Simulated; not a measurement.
**BF3H3P: vertical energies of changing the electron count in Python**

What does it cost to change the electron count of BF3H3P? Aim: vertical energies of changing the electron count, for BF3H3P, run from a script.

All numbers are computed with the Python package of the program. Level of theory: r2SCAN/def2-SVPD.

## Step 1: Starting point

Bond lengths: F1–B2 1.493 Å, B2–F3 1.473 Å, B2–F4 1.511 Å, B2–P5 1.888 Å, P5–H6 1.422 Å, P5–H7 1.435 Å, P5–H8 1.386 Å. Angles: F1–B2–F3 110.0°, F1–B2–F4 105.9°, F1–B2–P5 111.9°, F3–B2–F4 111.4°, F3–B2–P5 108.5°, F4–B2–P5 109.2°, B2–P5–H6 109.7°, B2–P5–H7 108.9°, B2–P5–H8 110.4°, H6–P5–H7 108.2°, H6–P5–H8 110.8°, H7–P5–H8 108.7°.

No structure file is read: the coordinates are typed or built in the script.

## Step 2: Script

Input file bf3h3p_ip.py:

```python
"""Removing and adding an electron on BF3H3P at fixed geometry."""

import dft as az
from ase import Atoms


def energy(molecule, charge=0, unpaired=0):
    calc = (
        molecule.calculation()
        .basis(gaussian="def2-SVPD")
        .functional("r2SCAN")
    )
    if charge:
        calc = calc.charge(charge)
    if unpaired:
        calc = calc.spin("collinear", total=unpaired)
    report = calc.run(threads=1, pin="off").report
    if report["published_state_doubts"]:
        print("  doubts:", report["published_state_doubts"])
    return report["free_energy_ev"]

atoms = Atoms(["F", "B", "F", "F", "P", "H", "H", "H"], positions=[
    [1.0637, -1.072, 1.3579],
    [0.4118, -0.8484, 0.0334],
    [-0.5976, -1.8917, -0.2137],
    [1.5239, -0.9022, -0.9887],
    [-0.4341, 0.8365, -0.0593],
    [-1.4377, 0.9243, 0.9443],
    [0.5403, 1.8601, 0.189],
    [-0.9781, 1.0362, -1.3187],
])
geometry = az.Crystal.molecule_from_ase(atoms)

# delta-SCF style differences, no relaxation
parent = energy(geometry, 0, 0)
cation = energy(geometry, 1, 1)
print(f"E(N)   = {parent:.5f} eV")
print(f"E(N-1) = {cation:.5f} eV  (1 unpaired)")
print(f"vertical ionisation energy {cation - parent:.3f} eV")
anion = energy(geometry, -1, 1)
print(f"E(N+1) = {anion:.5f} eV  (1 unpaired)")
print(f"vertical electron affinity {parent - anion:.3f} eV" + ("" if anion < parent else " (unbound in this basis)"))
print(f"fundamental gap IP - EA = {cation + anion - 2 * parent:.3f} eV")
```

## Step 3: The input behind the calls

The package turns the script's settings into the engine's input (first run):

```yaml
crystal:
  periodic: [false, false, false]
  atoms:
    - { symbol: F, position_ang: [1.0637, -1.072, 1.3579] }
    - { symbol: B, position_ang: [0.4118, -0.8484, 0.0334] }
    - { symbol: F, position_ang: [-0.5976, -1.8917, -0.2137] }
    - { symbol: F, position_ang: [1.5239, -0.9022, -0.9887] }
    - { symbol: P, position_ang: [-0.4341, 0.8365, -0.0593] }
    - { symbol: H, position_ang: [-1.4377, 0.9243, 0.9443] }
    - { symbol: H, position_ang: [0.5403, 1.8601, 0.189] }
    - { symbol: H, position_ang: [-0.9781, 1.0362, -1.3187] }
basis:
  gaussian:
    orbitals: def2-SVPD
hamiltonian:
  xc: r2scan
```

## Step 4: Running it

Command:

```
> python bf3h3p_ip.py
```

Output:

```text
E(N)   = -18154.39870 eV
E(N-1) = -18142.63633 eV  (1 unpaired)
vertical ionisation energy 11.762 eV
E(N+1) = -18153.85919 eV  (1 unpaired)
vertical electron affinity -0.540 eV (unbound in this basis)
fundamental gap IP - EA = 12.302 eV
```

Run time: 90 s. Hardware: 1 thread of Arm Neoverse V2, shared host; peak memory 0.49 GiB.

## Step 5: Inputs of later runs

The engine's inputs for the other runs:

Run 2, against run 1:

```diff
@@ -16,0 +17,4 @@
+magnetization:
+  spin_polarized: true
+  initial_magnetization: 1.0
+total_charge: 1.0
```

Run 3, against run 1:

```diff
@@ -16,0 +17,4 @@
+magnetization:
+  spin_polarized: true
+  initial_magnetization: 1.0
+total_charge: -1.0
```

## Step 6: The engine's runs

From the records of these 3 runs:

| run | system | unpaired or total moment | energy (eV) | <S²> | SCF cycles | CPU time (s) |
| --- | --- | --- | --- | --- | --- | --- |
| 1 | BF3H3P | not set | -18154.3987 | 0.00 | 16 | 6.1 |
| 2 | BF3H3P, charge +1 | 1 | -18142.6363 | 0.76 | 85 | 54 |
| 3 | BF3H3P, charge -1 | 1 | -18153.8592 | 0.75 | 48 | 29 |

Totals carry meaning only in balanced differences at one level of theory.

## Step 7: What came out

| quantity | value |
| --- | --- |
| vertical ionisation energy | 11.762 eV |
| vertical electron affinity | -0.540 eV |
| runs compared | 3 |

**Reading.** The ionisation energy is a difference of two total energies at the neutral geometry. The added electron isn't bound in this basis, so the negative affinity reflects the basis as much as the molecule. At this unrelaxed geometry removing an electron costs 11.76 eV and an added one is unbound in this basis (by 0.54 eV). Notes:
- The geometry is a force-field or estimated start, not a minimum of this method, and the basis set is short of its limit. All parts are taken at fixed geometry, without zero-point energy. At an unrelaxed start these energies can be a whole eV from those at the minimum, and a small affinity can change sign.
- A negative electron affinity means that the anion is unbound here; its size hangs on the basis and tends to about zero as the basis grows, and so does its part in any gap built on it.
